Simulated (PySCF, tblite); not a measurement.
**C₄H₆GeN₂O: geometry, infrared bands and NMR shifts**

What infrared bands and NMR shifts should C₄H₆GeN₂O (`O=Cc1cc[n]([GeH3])n1`) show?

Programs: tblite 0.8.0 and PySCF 2.14.0, with density-fitted response routines of our own. Each step states its level of theory. These are calculated values for one molecule in the gas phase, unless marked as measured. Atoms are numbered from 0 throughout.

## 1. The molecule as given

14 atoms, charge 0, multiplicity 1; geometry from: force field or distance geometry start.

Bonds of the start (Å): O0–C1 1.27, C1–C2 1.48, C2–C3 1.37, C3–C4 1.38, C4–N5 1.34, N5–Ge6 1.87, N5–N7 1.34, N7–C2 1.37, C1–H8 1.07, C3–H9 1.09, C4–H10 1.10, Ge6–H11 1.52, Ge6–H12 1.56, Ge6–H13 1.57.

## 2. Geometry optimisation with GFN2-xTB

Job settings and geometry (Å):

```
{"job": {"kind": "relax", "xc": "GFN2-xTB", "basis": "xTB"}, "charge": 0, "multiplicity": 1}
O     -3.640800     0.670000    -0.384400
C     -2.547600     1.296400    -0.232000
C     -1.309400     0.495200    -0.128500
C     -1.264700    -0.870300    -0.216000
C      0.073800    -1.190200    -0.068000
N      0.767000    -0.047200     0.068200
Ge     2.626800     0.022900     0.279400
N     -0.055400     1.010600     0.043900
H     -2.553200     2.368300    -0.158700
H     -2.071800    -1.586100    -0.335400
H      0.502700    -2.199400    -0.088700
H      3.362400     0.307000    -1.023300
H      3.041200     1.083300     1.351400
H      3.068300    -1.361100     0.869900
```

Launch:

```bash
OMP_NUM_THREADS=1 python probes_run.py task.json out
```

This one command runs all jobs of the session in turn.

The log of the run:

```text
step      E/eV     max force
  0    -637.09906    4.236
  1    -637.25783    4.364
  2    -637.37582    0.866
  3    -637.40239    0.509
  4    -637.43157    0.439
  5    -637.44848    0.547
  6    -637.46905    0.549
  7    -637.48842    0.373
  8    -637.50383    0.421
  9    -637.51548    0.373
 10    -637.52472    0.395
 11    -637.53251    0.311
 12    -637.53963    0.236
 13    -637.54634    0.220
 14    -637.55209    0.250
 15    -637.55699    0.280
 16    -637.56230    0.259
 17    -637.56851    0.188
 18    -637.57466    0.208
 19    -637.57970    0.181
 20    -637.58336    0.171
 21    -637.58642    0.236
 22    -637.59024    0.261
 23    -637.59521    0.223
 24    -637.60058    0.183
 25    -637.60523    0.189
 26    -637.60865    0.170
 27    -637.61104    0.170
 28    -637.61284    0.121
 29    -637.61420    0.091
 30    -637.61530    0.106
 31    -637.61642    0.105
 32    -637.61780    0.099
 33    -637.61941    0.091
 34    -637.62097    0.093
 35    -637.62245    0.125
 36    -637.62405    0.100
 37    -637.62550    0.080
 38    -637.62626    0.047
 39    -637.62649    0.026
 40    -637.62655    0.021
 41    -637.62660    0.021
 42    -637.62668    0.018
 43    -637.62675    0.021
 44    -637.62679    0.023
 45    -637.62682    0.017
 46    -637.62684    0.010
```

The steps of the relaxation: (not every step is listed)

| step | energy from step 0 (eV) | largest force (eV/Å) |
| --- | --- | --- |
| 0 | 0.0000 | 4.2360 |
| 1 | -0.1588 | 4.3639 |
| 2 | -0.2768 | 0.8660 |
| 3 | -0.3033 | 0.5089 |
| 4 | -0.3325 | 0.4391 |
| 5 | -0.3494 | 0.5473 |
| 6 | -0.3700 | 0.5488 |
| 7 | -0.3894 | 0.3728 |
| 8 | -0.4048 | 0.4213 |
| 11 | -0.4334 | 0.3108 |
| 14 | -0.4530 | 0.2499 |
| 17 | -0.4694 | 0.1882 |
| 20 | -0.4843 | 0.1710 |
| 23 | -0.4961 | 0.2233 |
| 26 | -0.5096 | 0.1695 |
| 29 | -0.5151 | 0.0912 |
| 32 | -0.5187 | 0.0986 |
| 35 | -0.5234 | 0.1251 |
| 38 | -0.5272 | 0.0475 |
| 41 | -0.5275 | 0.0206 |
| 42 | -0.5276 | 0.0176 |
| 43 | -0.5277 | 0.0211 |
| 44 | -0.5277 | 0.0228 |
| 45 | -0.5278 | 0.0171 |
| 46 | -0.5278 | 0.0096 |

Distances of close pairs at the start and the end, largest changes first:

| bond | before (Å) | after (Å) | change (Å) |
| --- | --- | --- | --- |
| Ge6–H12 | 1.564 | 1.483 | -0.081 |
| Ge6–H13 | 1.568 | 1.495 | -0.073 |
| O0–C1 | 1.269 | 1.205 | -0.064 |
| C2–C3 | 1.369 | 1.414 | +0.045 |
| C2–N7 | 1.367 | 1.331 | -0.036 |
| C1–H8 | 1.074 | 1.107 | +0.032 |
| Ge6–H11 | 1.523 | 1.493 | -0.030 |
| N5–Ge6 | 1.873 | 1.848 | -0.025 |

The end geometry stands in the next job.

## 3. Infrared spectrum with GFN2-xTB

Job settings and geometry (Å):

```
{"job": {"kind": "ir", "xc": "GFN2-xTB", "basis": "xTB"}, "charge": 0, "multiplicity": 1}
O     -3.521612     1.023302    -0.376766
C     -2.366409     1.323193    -0.207723
C     -1.257840     0.385383    -0.127562
C     -1.282913    -1.024695    -0.229306
C      0.023652    -1.402774    -0.074987
N      0.757653    -0.279991     0.106392
Ge     2.546491     0.133129     0.313820
N     -0.010307     0.802960     0.073363
H     -2.047434     2.376817    -0.095747
H     -2.145525    -1.637245    -0.388719
H      0.490411    -2.369377    -0.076283
H      3.066926     0.495632    -1.037493
H      2.545279     1.276648     1.258490
H      3.200951    -1.103455     0.840357
```

The log of the run:

```text
mode    cm-1     km/mol
  1      23.8      0.31
  2      73.3      0.93
  3      99.0      0.70
  4     154.3     12.90
  5     205.4     13.49
  6     250.9      7.27
  7     307.0     26.34
  8     514.2     25.60
  9     553.4     79.34
 10     574.3     76.01
 11     609.2     16.45
 12     653.1      3.21
 13     730.5    224.02
 14     742.2    126.07
 15     792.9    150.65
 16     797.2      9.53
 17     822.5    104.56
 18     827.8     10.26
 19     922.6      0.24
 20     930.7      8.08
 21    1009.6      5.66
 22    1058.1     17.12
 23    1102.0    106.61
 24    1256.2    114.57
 25    1313.8      5.02
 26    1341.6      2.24
 27    1402.9     50.43
 28    1444.2     92.89
 29    1507.6     17.53
 30    1747.5    435.59
 31    2012.7     95.61
 32    2081.8    385.34
 33    2145.6    294.42
 34    2783.0    107.95
 35    3141.4     14.59
 36    3194.7      4.71
```

The strongest bands and the atoms that carry them (share of the mass-weighted mode):

| cm⁻¹ | km/mol | atoms |
| --- | --- | --- |
| 730 | 224.0 | C1 26 %, H12 20 %, H13 19 %, H11 12 % |
| 742 | 126.1 | C1 27 %, H12 18 %, H13 17 %, H11 10 % |
| 793 | 150.7 | H13 47 %, H12 34 %, H11 17 % |
| 1256 | 114.6 | N5 45 %, N7 34 %, H10 11 % |
| 1748 | 435.6 | C1 60 %, O0 38 % |
| 2082 | 385.3 | H11 59 %, H13 39 % |
| 2146 | 294.4 | H12 89 % |
| 2783 | 108.0 | H8 94 % |

## 4. NMR shieldings: PBE0/pcSseg-1

Same as in step 3 but for these lines:

```diff
@@ -1,2 +1,2 @@
-{"job": {"kind": "ir", "xc": "GFN2-xTB", "basis": "xTB"}, "charge": 0, "multiplicity": 1}
+{"job": {"kind": "nmr", "xc": "PBE0", "basis": "pcSseg-1"}, "charge": 0, "multiplicity": 1}
 O     -3.521612     1.023302    -0.376766
```

Level: GIAO PBE0/pcSseg-1 NMR shielding, non-relativistic, gas phase.

The log of the run:

```text
coarse grid: 58392 points
cycle   1  E = -2416.6607714020  dE =  9.406e-01  |g| = 1.151e+00  |ddm| = 3.771e+00
cycle   2  E = -2416.1669025240  dE =  4.939e-01  |g| = 1.898e+00  |ddm| = 3.321e+00
cycle   3  E = -2416.7973721011  dE = -6.305e-01  |g| = 4.311e-01  |ddm| = 2.895e+00
cycle   4  E = -2416.8295249590  dE = -3.215e-02  |g| = 1.062e-01  |ddm| = 4.411e-01
cycle   5  E = -2416.8306572381  dE = -1.132e-03  |g| = 5.043e-02  |ddm| = 1.025e-01
cycle   6  E = -2416.8311762812  dE = -5.190e-04  |g| = 1.310e-02  |ddm| = 4.641e-02
cycle   7  E = -2416.8312113373  dE = -3.506e-05  |g| = 2.461e-03  |ddm| = 1.302e-02
cycle   8  E = -2416.8312124039  dE = -1.067e-06  |g| = 9.822e-04  |ddm| = 3.524e-03
final grid: 123296 points
cycle   9  E = -2416.8312333525  dE =  4.239e-07  |g| = 1.711e-03  |ddm| = 2.634e-03
cycle  10  E = -2416.8312315124  dE =  1.840e-06  |g| = 3.340e-03  |ddm| = 4.294e-03
cycle  11  E = -2416.8312339979  dE = -2.486e-06  |g| = 3.105e-04  |ddm| = 3.050e-03
cycle  12  E = -2416.8312340193  dE = -2.142e-08  |g| = 3.428e-05  |ddm| = 2.906e-04
cycle  13  E = -2416.8312340195  dE = -2.315e-10  |g| = 1.002e-05  |ddm| = 3.106e-05
converged SCF energy = -2416.8312340195

GIAO shielding tensors (ppm)
atom      isotropic    diamagn.    paramagn.     s11        s22        s33       span
  0 O     -330.125     395.998    -726.122   -966.347   -415.180    391.152   1357.499
  1 C       -4.478     243.529    -248.008    -95.339    -11.182     93.086    188.425
  2 C       25.744     257.715    -231.972    -43.109      7.513    112.827    155.936
  3 C       72.898     258.375    -185.477     -6.370     56.990    168.075    174.445
  4 C       47.430     251.105    -203.676    -33.912     43.955    132.246    166.158
  5 N       34.036     334.700    -300.665    -77.697     33.112    146.692    224.389
  6 Ge    1471.041    2755.499   -1284.458   1367.743   1432.791   1612.588    244.845
  7 N     -113.396     327.580    -440.976   -391.817   -113.035    164.664    556.481
  8 H       21.403      26.890      -5.486     18.514     21.699     23.997      5.483
  9 H       24.511      33.018      -8.507     21.680     25.013     26.841      5.162
 10 H       24.116      31.964      -7.847     20.779     23.776     27.795      7.016
 11 H       26.646      28.427      -1.781     20.359     21.784     37.796     17.437
 12 H       26.452      28.496      -2.044     19.125     22.498     37.734     18.609
 13 H       26.647      28.477      -1.830     19.455     22.737     37.749     18.293
```

Wall time 27 s (1 thread of Arm Neoverse V1, shared host); peak memory 0.97 GiB.

Shifts follow as δ = σ(reference) − σ, with reference shieldings (ppm) from runs at the same level and on the same kind of geometry: 1H TMS 31.72, 13C TMS 186.9, 15N NH3 267.7, 17O H2O 336.1, 73Ge GeMe4 1331. The references are single molecules in the gas phase, so shifts against H2O, NH3, PH3, H3PO4 or CFCl3 are not on the usual liquid scales and can be off by tens of ppm. Atoms listed in one row are averaged.

| atoms | environment | σ (ppm) | δ (ppm) |
| --- | --- | --- | --- |
| C1 | aldehyde carbonyl carbon | -4.5 | 191.4 |
| C2 | substituted aromatic carbon next to a ring nitrogen | 25.7 | 161.2 |
| C4 | aromatic CH next to a ring nitrogen | 47.4 | 139.5 |
| C3 | aromatic CH | 72.9 | 114.0 |
| H8 | hydrogen on an aldehyde carbonyl carbon | 21.40 | 10.31 |
| H10 | hydrogen on an aromatic CH next to a ring nitrogen | 24.12 | 7.60 |
| H9 | hydrogen on an aromatic CH | 24.51 | 7.21 |
| H11, H12, H13 | hydrogen on a germanium bonded to N | 26.58 | 5.14 |
| O0 | aldehyde oxygen | -330.1 | 666.2 |
| N7 | pyridine-type nitrogen of an azole | -113.4 | 381.1 |
| N5 | pyrrole-type ring nitrogen | 34.0 | 233.7 |
| Ge6 | germanium bonded to N, 3 H | 1471 | -140 |

Charges from the same density, by scheme (e):

| atoms | Mulliken | IAO | Hirshfeld | ESP fit |
| --- | --- | --- | --- | --- |
| O0 | -0.36 | -0.40 | -0.24 | -0.45 |
| C1 | 0.35 | 0.25 | 0.11 | 0.35 |
| C2 | 0.08 | 0.02 | 0.00 | 0.34 |
| C3 | -0.27 | -0.22 | -0.08 | -0.34 |
| C4 | 0.28 | -0.10 | -0.02 | -0.21 |
| N5 | -0.62 | -0.19 | -0.05 | 0.23 |
| Ge6 | 0.53 | 0.66 | 0.39 | 0.36 |
| N7 | -0.26 | -0.24 | -0.13 | -0.58 |

Mayer bond orders: O0–C1 2.00, C1–C2 1.03, C2–C3 1.22, C3–C4 1.51, C4–N5 1.12, N5–Ge6 0.62, N5–N7 1.21, N7–C2 1.41.

Ring of atoms C2, C3, C4, N5, N7: NICS(0) -12.5, NICS(1) -12.2, NICS(1)zz -30.3 ppm (means of both faces).

## 5. Results

| quantity | value |
| --- | --- |
| strongest single infrared mode (GFN2-xTB) | 1748 cm⁻¹, 436 km/mol |
| zero-point energy (GFN2-xTB) | 55.9 kcal/mol |
| 13C shifts against TMS (PBE0/pcSseg-1) | 191.4, 161.2, 139.5, 114.0 ppm |
| 1H shifts against TMS (PBE0/pcSseg-1, means over atoms taken as alike) | 10.31, 7.60, 7.21, 5.14 ppm |
| 17O shifts against H2O (PBE0/pcSseg-1) | 666.2 ppm |
| 15N shifts against NH3 (PBE0/pcSseg-1) | 381.1, 233.7 ppm |
| 73Ge shifts against GeMe4 (PBE0/pcSseg-1) | -140 ppm |

What this shows: The optimisation took 46 steps and gained 0.528 eV; among the close pairs (by a distance rule), Ge6–H12 changed most, from 1.564 to 1.483 Å. No mode is imaginary among the 36: a minimum at this level. The strongest single mode, at 1748 cm⁻¹, moves mainly C1 and O0. Unscaled tight-binding wavenumbers are off by several per cent, some by more. Its intensities can rank the bands wrongly. C1 (aldehyde carbonyl carbon) lies farthest downfield among carbon, at 191.4 ppm; the double bond to the heteroatom, with no lone-pair donor beside it, deshields it most. H8 (hydrogen on an aldehyde carbonyl carbon) lies farthest downfield among hydrogen, at 10.31 ppm; the C=O anisotropy and electron withdrawal place aldehyde protons far downfield. At PBE0/pcSseg-1: The largest span, 1357 ppm, is at O0, where the paramagnetic term is -726 ppm. NICS(1)zz of -30 ppm above the planar ring from C2 marks a diatropic (aromatic) ring current. Spin-orbit coupling is left out, which matters for shieldings and couplings at and beside the heavy atoms.
